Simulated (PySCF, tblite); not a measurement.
# C5H2FN: diradical character, part 2 of 4

tblite 0.8.0 and PySCF 2.14.0. Atoms count from 0. Earlier steps stand in the parts before.

### Step 8. Diradical character (C5H2FN (triplet)): HF/def2-SVP, geometry of multiplicity 1

Job settings and geometry (Å):

```
{"job": {"kind": "bs", "xc": "HF", "basis": "def2-SVP", "rks": true, "grid": 1}, "charge": 0, "high_spin_multiplicity": 3}
C      2.102191    -0.932047    -0.009389
C      0.976273    -0.485701    -0.001425
C     -0.357864     0.016286     0.008997
C     -1.448981    -0.904637     0.142150
N     -2.326959    -1.653226     0.249646
C     -0.646407     1.331333    -0.101796
F      0.290928     2.235111    -0.224063
H      3.102317    -1.326017    -0.016820
H     -1.664276     1.730786    -0.097556
```

Method: HF/def2-SVP high-spin, broken-symmetry and restricted single points, gas phase.

Output:

```text
high-spin state, multiplicity 3
final grid: 89384 points
cycle   1  E = -343.7027050291  dE =  1.705e+00  |g| = 5.587e-01  |ddm| = 2.624e+00
cycle   2  E = -343.8114164992  dE = -1.087e-01  |g| = 4.452e-01  |ddm| = 9.152e-01
cycle   3  E = -343.9004902517  dE = -8.907e-02  |g| = 9.935e-02  |ddm| = 4.496e-01
cycle   4  E = -343.9110722626  dE = -1.058e-02  |g| = 4.918e-02  |ddm| = 1.870e-01
cycle   5  E = -343.9150896046  dE = -4.017e-03  |g| = 3.106e-02  |ddm| = 9.509e-02
cycle   6  E = -343.9178893141  dE = -2.800e-03  |g| = 2.197e-02  |ddm| = 8.254e-02
cycle   7  E = -343.9200292293  dE = -2.140e-03  |g| = 1.390e-02  |ddm| = 9.336e-02
cycle   8  E = -343.9209652882  dE = -9.361e-04  |g| = 1.078e-02  |ddm| = 5.435e-02
cycle   9  E = -343.9216619425  dE = -6.967e-04  |g| = 8.299e-03  |ddm| = 5.105e-02
cycle  10  E = -343.9221763560  dE = -5.144e-04  |g| = 5.797e-03  |ddm| = 5.196e-02
cycle  11  E = -343.9224674184  dE = -2.911e-04  |g| = 3.455e-03  |ddm| = 5.065e-02
cycle  12  E = -343.9225252655  dE = -5.785e-05  |g| = 2.471e-03  |ddm| = 1.628e-02
cycle  13  E = -343.9225546550  dE = -2.939e-05  |g| = 1.739e-03  |ddm| = 1.052e-02
cycle  14  E = -343.9225728869  dE = -1.823e-05  |g| = 1.110e-03  |ddm| = 1.086e-02
cycle  15  E = -343.9225785462  dE = -5.659e-06  |g| = 6.073e-04  |ddm| = 6.201e-03
cycle  16  E = -343.9225798459  dE = -1.300e-06  |g| = 3.676e-04  |ddm| = 2.448e-03
cycle  17  E = -343.9225802931  dE = -4.472e-07  |g| = 2.630e-04  |ddm| = 1.318e-03
cycle  18  E = -343.9225805743  dE = -2.812e-07  |g| = 1.923e-04  |ddm| = 9.106e-04
cycle  19  E = -343.9225807627  dE = -1.884e-07  |g| = 1.438e-04  |ddm| = 8.736e-04
cycle  20  E = -343.9225808793  dE = -1.166e-07  |g| = 1.048e-04  |ddm| = 7.461e-04
cycle  21  E = -343.9225809478  dE = -6.854e-08  |g| = 6.926e-05  |ddm| = 6.767e-04
cycle  22  E = -343.9225809774  dE = -2.959e-08  |g| = 4.182e-05  |ddm| = 5.045e-04
cycle  23  E = -343.9225809831  dE = -5.743e-09  |g| = 3.140e-05  |ddm| = 1.819e-04
converged SCF energy = -343.9225809831

broken-symmetry state, M_S = 0, start: spins of the second site flipped
final grid: 41264 points
cycle   1  E = -343.9777891409  dE = -8.831e-02  |g| = 9.639e-02  |ddm| = 4.474e-01
cycle   2  E = -343.9997757452  dE = -2.199e-02  |g| = 5.586e-02  |ddm| = 2.169e-01
cycle   3  E = -344.0105410432  dE = -1.077e-02  |g| = 2.483e-02  |ddm| = 2.211e-01
cycle   4  E = -344.0122838695  dE = -1.743e-03  |g| = 1.720e-02  |ddm| = 7.345e-02
cycle   5  E = -344.0132858232  dE = -1.002e-03  |g| = 1.116e-02  |ddm| = 6.078e-02
cycle   6  E = -344.0138507402  dE = -5.649e-04  |g| = 7.401e-03  |ddm| = 5.051e-02
cycle   7  E = -344.0141063841  dE = -2.556e-04  |g| = 4.803e-03  |ddm| = 3.427e-02
cycle   8  E = -344.0142617739  dE = -1.554e-04  |g| = 3.539e-03  |ddm| = 3.435e-02
cycle   9  E = -344.0143113859  dE = -4.961e-05  |g| = 2.827e-03  |ddm| = 1.382e-02
cycle  10  E = -344.0143552941  dE = -4.391e-05  |g| = 2.224e-03  |ddm| = 1.256e-02
cycle  11  E = -344.0143983437  dE = -4.305e-05  |g| = 1.690e-03  |ddm| = 1.649e-02
cycle  12  E = -344.0144215078  dE = -2.316e-05  |g| = 1.383e-03  |ddm| = 1.181e-02
cycle  13  E = -344.0144378445  dE = -1.634e-05  |g| = 1.101e-03  |ddm| = 1.013e-02
cycle  14  E = -344.0144529084  dE = -1.506e-05  |g| = 7.099e-04  |ddm| = 1.299e-02
cycle  15  E = -344.0144586925  dE = -5.784e-06  |g| = 3.828e-04  |ddm| = 9.653e-03
cycle  16  E = -344.0144596815  dE = -9.890e-07  |g| = 2.176e-04  |ddm| = 3.819e-03
cycle  17  E = -344.0144598455  dE = -1.640e-07  |g| = 1.574e-04  |ddm| = 1.041e-03
cycle  18  E = -344.0144599266  dE = -8.106e-08  |g| = 1.250e-04  |ddm| = 5.983e-04
cycle  19  E = -344.0144599720  dE = -4.541e-08  |g| = 9.499e-05  |ddm| = 3.968e-04
cycle  20  E = -344.0144600204  dE = -4.841e-08  |g| = 6.547e-05  |ddm| = 5.027e-04
cycle  21  E = -344.0144600424  dE = -2.200e-08  |g| = 4.909e-05  |ddm| = 3.368e-04
cycle  22  E = -344.0144600541  dE = -1.171e-08  |g| = 3.829e-05  |ddm| = 2.450e-04
cycle  23  E = -344.0144600605  dE = -6.395e-09  |g| = 3.094e-05  |ddm| = 1.667e-04
converged SCF energy = -344.0144600605

<S^2> high spin = 2.3418, broken symmetry = 0.4953
E(HS) - E(BS) = 20165.13 cm-1
J_noodleman = -20165.13 cm-1
J_unprojected = -10082.56 cm-1
J_yamaguchi = -10920.71 cm-1

restricted closed-shell singlet
final grid: 41264 points
cycle   1  E = -344.0053836241  dE = -2.565e-02  |g| = 1.065e-01  |ddm| = 3.949e-01
cycle   2  E = -344.0095862428  dE = -4.203e-03  |g| = 4.787e-02  |ddm| = 2.186e-01
cycle   3  E = -344.0105941359  dE = -1.008e-03  |g| = 2.437e-02  |ddm| = 6.964e-02
cycle   4  E = -344.0109377045  dE = -3.436e-04  |g| = 1.162e-02  |ddm| = 5.568e-02
cycle   5  E = -344.0110061160  dE = -6.841e-05  |g| = 4.649e-03  |ddm| = 2.117e-02
cycle   6  E = -344.0110393311  dE = -3.322e-05  |g| = 2.237e-03  |ddm| = 1.587e-02
cycle   7  E = -344.0110466868  dE = -7.356e-06  |g| = 7.721e-04  |ddm| = 8.525e-03
cycle   8  E = -344.0110474705  dE = -7.837e-07  |g| = 3.105e-04  |ddm| = 2.565e-03
cycle   9  E = -344.0110475474  dE = -7.690e-08  |g| = 1.217e-04  |ddm| = 7.414e-04
cycle  10  E = -344.0110475598  dE = -1.237e-08  |g| = 4.295e-05  |ddm| = 3.178e-04
cycle  11  E = -344.0110475611  dE = -1.287e-09  |g| = 1.696e-05  |ddm| = 1.200e-04
converged SCF energy = -344.0110475611
```

Wall time 5.1 s (1 thread of Arm Neoverse N1, shared host); peak memory 0.44 GiB.

The high-spin determinant is itself spin-contaminated (⟨S²⟩ 2.34 against 2.00), which the projection doesn't allow for.

In short:

| quantity | value |
| --- | --- |
| J (Yamaguchi) | -10921 cm⁻¹ |
| low less high spin, projected | -73.1 kcal/mol |
| closed shell less high spin | -55.5 kcal/mol |

### Step 9. Diradical character (C5H2FN (triplet)): B3LYP/def2-SVP, geometry of multiplicity 1

The job, as its differences from that of step 8:

```diff
@@ -1,2 +1,2 @@
-{"job": {"kind": "bs", "xc": "HF", "basis": "def2-SVP", "rks": true, "grid": 1}, "charge": 0, "high_spin_multiplicity": 3}
+{"job": {"kind": "bs", "xc": "B3LYP", "basis": "def2-SVP", "rks": true, "grid": 1}, "charge": 0, "high_spin_multiplicity": 3}
 C      2.102191    -0.932047    -0.009389
```

Method: B3LYP/def2-SVP high-spin, broken-symmetry and restricted single points, gas phase.

Output:

```text
high-spin state, multiplicity 3
final grid: 41264 points
cycle   1  E = -345.8187086119  dE = -4.386e-02  |g| = 1.030e-01  |ddm| = 9.378e-01
cycle   2  E = -345.8183116891  dE =  3.969e-04  |g| = 1.474e-01  |ddm| = 3.221e-01
cycle   3  E = -345.8275722405  dE = -9.261e-03  |g| = 5.072e-02  |ddm| = 1.766e-01
cycle   4  E = -345.8290483531  dE = -1.476e-03  |g| = 2.580e-02  |ddm| = 6.010e-02
cycle   5  E = -345.8297562263  dE = -7.079e-04  |g| = 1.566e-02  |ddm| = 4.944e-02
cycle   6  E = -345.8301039226  dE = -3.477e-04  |g| = 6.502e-03  |ddm| = 4.426e-02
cycle   7  E = -345.8301334288  dE = -2.951e-05  |g| = 3.201e-03  |ddm| = 1.147e-02
cycle   8  E = -345.8301460809  dE = -1.265e-05  |g| = 1.083e-03  |ddm| = 6.853e-03
cycle   9  E = -345.8301473075  dE = -1.227e-06  |g| = 7.571e-04  |ddm| = 2.729e-03
cycle  10  E = -345.8301477098  dE = -4.023e-07  |g| = 2.367e-04  |ddm| = 1.313e-03
cycle  11  E = -345.8301477672  dE = -5.743e-08  |g| = 8.095e-05  |ddm| = 5.201e-04
cycle  12  E = -345.8301477717  dE = -4.459e-09  |g| = 4.865e-05  |ddm| = 1.633e-04
converged SCF energy = -345.8301477717

broken-symmetry state, M_S = 0, start: spins of the second site flipped
final grid: 41264 points
cycle   1  E = -345.9284745018  dE = -1.033e-01  |g| = 8.041e-02  |ddm| = 8.032e-01
cycle   2  E = -345.9335628341  dE = -5.088e-03  |g| = 1.111e-01  |ddm| = 2.844e-01
cycle   3  E = -345.9410927231  dE = -7.530e-03  |g| = 4.224e-02  |ddm| = 1.440e-01
cycle   4  E = -345.9430438053  dE = -1.951e-03  |g| = 3.178e-02  |ddm| = 7.424e-02
cycle   5  E = -345.9447479680  dE = -1.704e-03  |g| = 1.465e-02  |ddm| = 7.872e-02
cycle   6  E = -345.9456825553  dE = -9.346e-04  |g| = 9.460e-03  |ddm| = 8.336e-02
cycle   7  E = -345.9459120376  dE = -2.295e-04  |g| = 6.223e-03  |ddm| = 4.541e-02
cycle   8  E = -345.9459565437  dE = -4.451e-05  |g| = 3.396e-03  |ddm| = 1.741e-02
cycle   9  E = -345.9459679195  dE = -1.138e-05  |g| = 1.665e-03  |ddm| = 6.736e-03
cycle  10  E = -345.9459714447  dE = -3.525e-06  |g| = 8.687e-04  |ddm| = 3.955e-03
cycle  11  E = -345.9459723761  dE = -9.314e-07  |g| = 5.000e-04  |ddm| = 2.059e-03
cycle  12  E = -345.9459729443  dE = -5.682e-07  |g| = 3.031e-04  |ddm| = 1.980e-03
cycle  13  E = -345.9459729836  dE = -3.926e-08  |g| = 2.684e-04  |ddm| = 6.145e-04
cycle  14  E = -345.9459730208  dE = -3.720e-08  |g| = 9.395e-05  |ddm| = 3.223e-04
cycle  15  E = -345.9459730252  dE = -4.469e-09  |g| = 3.049e-05  |ddm| = 1.294e-04
converged SCF energy = -345.9459730252

<S^2> high spin = 2.0197, broken symmetry = 0.0000
E(HS) - E(BS) = 25420.70 cm-1
J_noodleman = -25420.70 cm-1
J_unprojected = -12710.35 cm-1
J_yamaguchi = -12586.56 cm-1

restricted closed-shell singlet
final grid: 41264 points
cycle   1  E = -345.9373393771  dE =  2.656e-03  |g| = 1.757e-01  |ddm| = 3.359e-01
cycle   2  E = -345.9136717133  dE =  2.367e-02  |g| = 3.386e-01  |ddm| = 5.107e-01
cycle   3  E = -345.9452723156  dE = -3.160e-02  |g| = 5.458e-02  |ddm| = 3.484e-01
cycle   4  E = -345.9459348975  dE = -6.626e-04  |g| = 1.274e-02  |ddm| = 4.836e-02
cycle   5  E = -345.9459679456  dE = -3.305e-05  |g| = 4.770e-03  |ddm| = 1.578e-02
cycle   6  E = -345.9459724893  dE = -4.544e-06  |g| = 1.579e-03  |ddm| = 7.116e-03
cycle   7  E = -345.9459729092  dE = -4.199e-07  |g| = 6.640e-04  |ddm| = 1.943e-03
cycle   8  E = -345.9459730118  dE = -1.026e-07  |g| = 2.469e-04  |ddm| = 7.188e-04
cycle   9  E = -345.9459730258  dE = -1.400e-08  |g| = 4.160e-05  |ddm| = 2.448e-04
cycle  10  E = -345.9459730263  dE = -4.902e-10  |g| = 1.020e-05  |ddm| = 5.466e-05
converged SCF energy = -345.9459730263
```

Wall time 17 s (1 thread of Arm Neoverse N1, shared host); peak memory 0.44 GiB.

The broken-symmetry state collapsed to a closed shell, so its J has no meaning.

From this job:

```csv
quantity,value
closed shell less high spin,-72.7 kcal/mol
```

### Step 10. Diradical character (C₅H₂FN (triplet)): r2SCAN/def2-SVP, geometry of multiplicity 1

The job, as its differences from that of step 9:

```diff
@@ -1,2 +1,2 @@
-{"job": {"kind": "bs", "xc": "B3LYP", "basis": "def2-SVP", "rks": true, "grid": 1}, "charge": 0, "high_spin_multiplicity": 3}
+{"job": {"kind": "bs", "xc": "r2SCAN", "basis": "def2-SVP", "rks": true, "grid": 2}, "charge": 0, "high_spin_multiplicity": 3}
 C      2.102191    -0.932047    -0.009389
```

Method: r2SCAN/def2-SVP high-spin, broken-symmetry and restricted single points, gas phase.

Output:

```text
high-spin state, multiplicity 3
final grid: 89384 points
cycle   1  E = -345.6338833397  dE = -3.820e-02  |g| = 1.170e-01  |ddm| = 8.122e-01
cycle   2  E = -345.6206220636  dE =  1.326e-02  |g| = 2.273e-01  |ddm| = 4.292e-01
cycle   3  E = -345.6421504773  dE = -2.153e-02  |g| = 6.250e-02  |ddm| = 2.556e-01
cycle   4  E = -345.6441201305  dE = -1.970e-03  |g| = 2.917e-02  |ddm| = 7.333e-02
cycle   5  E = -345.6449329653  dE = -8.128e-04  |g| = 1.518e-02  |ddm| = 5.561e-02
cycle   6  E = -345.6451609066  dE = -2.279e-04  |g| = 1.714e-02  |ddm| = 5.118e-02
cycle   7  E = -345.6453890932  dE = -2.282e-04  |g| = 3.941e-03  |ddm| = 3.046e-02
cycle   8  E = -345.6454036142  dE = -1.452e-05  |g| = 2.795e-03  |ddm| = 8.474e-03
cycle   9  E = -345.6454089879  dE = -5.374e-06  |g| = 1.050e-03  |ddm| = 4.417e-03
cycle  10  E = -345.6454102556  dE = -1.268e-06  |g| = 4.436e-04  |ddm| = 2.749e-03
cycle  11  E = -345.6454105531  dE = -2.975e-07  |g| = 1.514e-04  |ddm| = 1.448e-03
cycle  12  E = -345.6454105616  dE = -8.452e-09  |g| = 1.532e-04  |ddm| = 3.767e-04
cycle  13  E = -345.6454105720  dE = -1.049e-08  |g| = 8.888e-05  |ddm| = 2.012e-04
cycle  14  E = -345.6454105772  dE = -5.188e-09  |g| = 3.427e-05  |ddm| = 1.223e-04
converged SCF energy = -345.6454105772

broken-symmetry state, M_S = 0, start: spins of the second site flipped
final grid: 89384 points
cycle   1  E = -345.7402052590  dE = -1.011e-01  |g| = 1.077e-01  |ddm| = 9.323e-01
cycle   2  E = -345.7132467554  dE =  2.696e-02  |g| = 2.451e-01  |ddm| = 4.415e-01
cycle   3  E = -345.7500347469  dE = -3.679e-02  |g| = 5.184e-02  |ddm| = 3.018e-01
cycle   4  E = -345.7512817831  dE = -1.247e-03  |g| = 3.731e-02  |ddm| = 7.040e-02
cycle   5  E = -345.7526065619  dE = -1.325e-03  |g| = 1.494e-02  |ddm| = 6.493e-02
cycle   6  E = -345.7532950817  dE = -6.885e-04  |g| = 1.151e-02  |ddm| = 6.828e-02
cycle   7  E = -345.7536157865  dE = -3.207e-04  |g| = 7.783e-03  |ddm| = 5.367e-02
cycle   8  E = -345.7537202728  dE = -1.045e-04  |g| = 5.699e-03  |ddm| = 3.153e-02
cycle   9  E = -345.7537602331  dE = -3.996e-05  |g| = 2.300e-03  |ddm| = 1.750e-02
cycle  10  E = -345.7537681136  dE = -7.880e-06  |g| = 1.415e-03  |ddm| = 7.297e-03
cycle  11  E = -345.7537716489  dE = -3.535e-06  |g| = 8.469e-04  |ddm| = 5.583e-03
cycle  12  E = -345.7537726442  dE = -9.953e-07  |g| = 9.615e-04  |ddm| = 3.367e-03
cycle  13  E = -345.7537730998  dE = -4.556e-07  |g| = 7.263e-04  |ddm| = 1.708e-03
cycle  14  E = -345.7537733892  dE = -2.895e-07  |g| = 2.943e-04  |ddm| = 9.553e-04
cycle  15  E = -345.7537734474  dE = -5.815e-08  |g| = 1.406e-04  |ddm| = 6.920e-04
cycle  16  E = -345.7537734549  dE = -7.524e-09  |g| = 1.158e-04  |ddm| = 2.611e-04
cycle  17  E = -345.7537734614  dE = -6.466e-09  |g| = 6.945e-05  |ddm| = 1.812e-04
converged SCF energy = -345.7537734614

<S^2> high spin = 2.0260, broken symmetry = 0.0000
E(HS) - E(BS) = 23782.90 cm-1
J_noodleman = -23782.90 cm-1
J_unprojected = -11891.45 cm-1
J_yamaguchi = -11738.59 cm-1

restricted closed-shell singlet
final grid: 89384 points
cycle   1  E = -345.7232776534  dE =  2.195e-02  |g| = 3.166e-01  |ddm| = 5.106e-01
cycle   2  E = -345.5897793072  dE =  1.335e-01  |g| = 7.186e-01  |ddm| = 1.122e+00
cycle   3  E = -345.7481589083  dE = -1.584e-01  |g| = 1.522e-01  |ddm| = 8.161e-01
cycle   4  E = -345.7533024832  dE = -5.144e-03  |g| = 4.447e-02  |ddm| = 1.502e-01
cycle   5  E = -345.7537212457  dE = -4.188e-04  |g| = 1.609e-02  |ddm| = 5.150e-02
cycle   6  E = -345.7537657793  dE = -4.453e-05  |g| = 5.459e-03  |ddm| = 2.356e-02
cycle   7  E = -345.7537713728  dE = -5.593e-06  |g| = 2.810e-03  |ddm| = 6.855e-03
cycle   8  E = -345.7537733780  dE = -2.005e-06  |g| = 6.067e-04  |ddm| = 2.873e-03
cycle   9  E = -345.7537734647  dE = -8.665e-08  |g| = 1.266e-04  |ddm| = 6.966e-04
cycle  10  E = -345.7537734690  dE = -4.334e-09  |g| = 2.389e-05  |ddm| = 1.989e-04
converged SCF energy = -345.7537734690
```

Wall time 64 s (1 thread of Arm Neoverse N1, shared host); peak memory 0.48 GiB.

The broken-symmetry state collapsed to a closed shell, so its J has no meaning.

In short:

```csv
quantity,value
closed shell less high spin,-68.0 kcal/mol
```

### Step 11. Diradical character (C5H2FN (triplet)): CASSCF and SC-NEVPT2/def2-SVP, X2C (2,2) in acetonitrile, geometry of multiplicity 1

The job, as its differences from that of step 10:

```diff
@@ -1,2 +1,2 @@
-{"job": {"kind": "bs", "xc": "r2SCAN", "basis": "def2-SVP", "rks": true, "grid": 2}, "charge": 0, "high_spin_multiplicity": 3}
+{"job": {"kind": "cas", "basis": "def2-SVP", "active": "magnetic", "solvent": "acetonitrile", "x2c": true}, "charge": 0, "high_spin_multiplicity": 3}
 C      2.102191    -0.932047    -0.009389
```

With the program's defaults for keys left out, this is: CASSCF and SC-NEVPT2/def2-SVP spin states, scalar X2C, IEF-PCM acetonitrile.

Output:

```text
start orbitals: natural orbitals of the high-spin HF determinant (converged)
active space: 2 electrons in 2 orbitals, 23 closed; orbitals optimised for multiplicities 3 1
macro   0  E = -344.1416020518  dE =  0.000e+00  |g| = 1.841e-01
macro   1  E = -344.1493098113  dE = -7.708e-03  |g| = 7.179e-02
macro   2  E = -344.1514485309  dE = -2.139e-03  |g| = 3.933e-02
macro   3  E = -344.1520746332  dE = -6.261e-04  |g| = 3.695e-02
macro   4  E = -344.1525617981  dE = -4.872e-04  |g| = 1.883e-02
macro   5  E = -344.1526517421  dE = -8.994e-05  |g| = 7.171e-03
macro   6  E = -344.1526682904  dE = -1.655e-05  |g| = 3.320e-03
macro   7  E = -344.1526729441  dE = -4.654e-06  |g| = 1.965e-03
macro   8  E = -344.1526740176  dE = -1.073e-06  |g| = 9.566e-04
macro   9  E = -344.1526742268  dE = -2.093e-07  |g| = 5.387e-04
macro  10  E = -344.1526742807  dE = -5.384e-08  |g| = 2.816e-04
CASSCF converged, mean energy = -344.1526742807
2S+1 = 3  root 0  E(CAS) = -344.08436254  E(NEVPT2) = -345.01808909  occupations 1.000 1.000
2S+1 = 1  root 0  E(CAS) = -344.22098602  E(NEVPT2) = -345.16232371  occupations 1.908 0.092
2S+1 = 1  root 1  E(CAS) = -343.88416718  E(NEVPT2) = -344.92609751  occupations 1.454 0.546
2S+1 = 1  root 2  E(CAS) = -343.69459576  E(NEVPT2) = -344.76649543  occupations 1.951 0.049
D(spin-spin) = -0.3234 cm-1, E/D = 0.059
D(spin-orbit) = 0.0000 cm-1, D(total) = -0.3234 cm-1, E/D = 0.059
```

Wall time 8.2 s (1 thread of Arm Neoverse N1, shared host); peak memory 0.48 GiB.

The solvent's field is frozen at that of the high-spin determinant; only differences between these total energies have meaning.

From this job:

| quantity | value |
| --- | --- |
| low less high spin (NEVPT2) | -90.5 kcal/mol |
| diradical index y0 | 0.09 |
| zero-field D | -0.323 cm⁻¹ |

### Step 12. Diradical character (C5H2FN (triplet)): B3LYP/def2-SVP, X2C, geometry of multiplicity 1

The job, as its differences from that of step 11:

```diff
@@ -1,2 +1,2 @@
-{"job": {"kind": "cas", "basis": "def2-SVP", "active": "magnetic", "solvent": "acetonitrile", "x2c": true}, "charge": 0, "high_spin_multiplicity": 3}
+{"job": {"kind": "bs", "xc": "B3LYP", "basis": "def2-SVP", "rks": true, "grid": 1, "x2c": true}, "charge": 0, "high_spin_multiplicity": 3}
 C      2.102191    -0.932047    -0.009389
```

Level: B3LYP/def2-SVP high-spin, broken-symmetry and restricted single points, scalar X2C, gas phase.

Output:

```text
high-spin state, multiplicity 3
final grid: 41264 points
cycle   1  E = -345.9216101172  dE =  1.183e+00  |g| = 4.342e-01  |ddm| = 2.805e+00
cycle   2  E = -345.6029680455  dE =  3.186e-01  |g| = 9.501e-01  |ddm| = 1.404e+00
cycle   3  E = -345.9987444294  dE = -3.958e-01  |g| = 1.336e-01  |ddm| = 9.576e-01
cycle   4  E = -346.0054111818  dE = -6.667e-03  |g| = 7.016e-02  |ddm| = 1.597e-01
cycle   5  E = -346.0076336796  dE = -2.222e-03  |g| = 1.489e-02  |ddm| = 7.700e-02
cycle   6  E = -346.0078148689  dE = -1.812e-04  |g| = 5.772e-03  |ddm| = 2.533e-02
cycle   7  E = -346.0078486121  dE = -3.374e-05  |g| = 4.963e-03  |ddm| = 1.179e-02
cycle   8  E = -346.0078690655  dE = -2.045e-05  |g| = 2.006e-03  |ddm| = 8.782e-03
cycle   9  E = -346.0078736613  dE = -4.596e-06  |g| = 1.438e-03  |ddm| = 4.649e-03
cycle  10  E = -346.0078755197  dE = -1.858e-06  |g| = 4.459e-04  |ddm| = 2.768e-03
cycle  11  E = -346.0078760352  dE = -5.156e-07  |g| = 1.690e-04  |ddm| = 1.752e-03
cycle  12  E = -346.0078760762  dE = -4.099e-08  |g| = 9.710e-05  |ddm| = 5.031e-04
cycle  13  E = -346.0078760828  dE = -6.553e-09  |g| = 8.620e-05  |ddm| = 2.313e-04
converged SCF energy = -346.0078760828

broken-symmetry state, M_S = 0, start: spins of the second site flipped
final grid: 41264 points
cycle   1  E = -346.1062420023  dE = -1.034e-01  |g| = 8.015e-02  |ddm| = 8.047e-01
cycle   2  E = -346.1113858168  dE = -5.144e-03  |g| = 1.103e-01  |ddm| = 2.832e-01
cycle   3  E = -346.1188076716  dE = -7.422e-03  |g| = 4.238e-02  |ddm| = 1.432e-01
cycle   4  E = -346.1207655298  dE = -1.958e-03  |g| = 3.173e-02  |ddm| = 7.431e-02
cycle   5  E = -346.1224660727  dE = -1.701e-03  |g| = 1.464e-02  |ddm| = 7.873e-02
cycle   6  E = -346.1233982998  dE = -9.322e-04  |g| = 9.437e-03  |ddm| = 8.327e-02
cycle   7  E = -346.1236271019  dE = -2.288e-04  |g| = 6.188e-03  |ddm| = 4.536e-02
cycle   8  E = -346.1236713417  dE = -4.424e-05  |g| = 3.383e-03  |ddm| = 1.742e-02
cycle   9  E = -346.1236825934  dE = -1.125e-05  |g| = 1.673e-03  |ddm| = 6.689e-03
cycle  10  E = -346.1236861232  dE = -3.530e-06  |g| = 8.705e-04  |ddm| = 3.954e-03
cycle  11  E = -346.1236870590  dE = -9.358e-07  |g| = 4.987e-04  |ddm| = 2.060e-03
cycle  12  E = -346.1236876250  dE = -5.661e-07  |g| = 3.060e-04  |ddm| = 1.977e-03
cycle  13  E = -346.1236876648  dE = -3.977e-08  |g| = 2.707e-04  |ddm| = 6.169e-04
cycle  14  E = -346.1236877028  dE = -3.802e-08  |g| = 9.394e-05  |ddm| = 3.266e-04
cycle  15  E = -346.1236877073  dE = -4.468e-09  |g| = 3.060e-05  |ddm| = 1.301e-04
converged SCF energy = -346.1236877073

<S^2> high spin = 2.0197, broken symmetry = 0.0000
E(HS) - E(BS) = 25417.71 cm-1
J_noodleman = -25417.71 cm-1
J_unprojected = -12708.86 cm-1
J_yamaguchi = -12584.95 cm-1

restricted closed-shell singlet
final grid: 41264 points
cycle   1  E = -346.1149514342  dE =  2.741e-03  |g| = 1.767e-01  |ddm| = 3.371e-01
cycle   2  E = -346.0910038782  dE =  2.395e-02  |g| = 3.406e-01  |ddm| = 5.140e-01
cycle   3  E = -346.1229799987  dE = -3.198e-02  |g| = 5.484e-02  |ddm| = 3.506e-01
cycle   4  E = -346.1236492284  dE = -6.692e-04  |g| = 1.280e-02  |ddm| = 4.862e-02
cycle   5  E = -346.1236825703  dE = -3.334e-05  |g| = 4.798e-03  |ddm| = 1.585e-02
cycle   6  E = -346.1236871643  dE = -4.594e-06  |g| = 1.589e-03  |ddm| = 7.169e-03
cycle   7  E = -346.1236875904  dE = -4.261e-07  |g| = 6.663e-04  |ddm| = 1.958e-03
cycle   8  E = -346.1236876937  dE = -1.033e-07  |g| = 2.479e-04  |ddm| = 7.227e-04
cycle   9  E = -346.1236877078  dE = -1.411e-08  |g| = 4.198e-05  |ddm| = 2.462e-04
cycle  10  E = -346.1236877083  dE = -4.989e-10  |g| = 1.028e-05  |ddm| = 5.506e-05
converged SCF energy = -346.1236877083
```

It took 18 s on 1 thread of Arm Neoverse N1, shared host; peak memory 0.48 GiB.

The broken-symmetry state collapsed to a closed shell, so its J has no meaning.

In short:

| quantity | value |
| --- | --- |
| closed shell less high spin | -72.7 kcal/mol |

(Continued in part 3 of 4.)
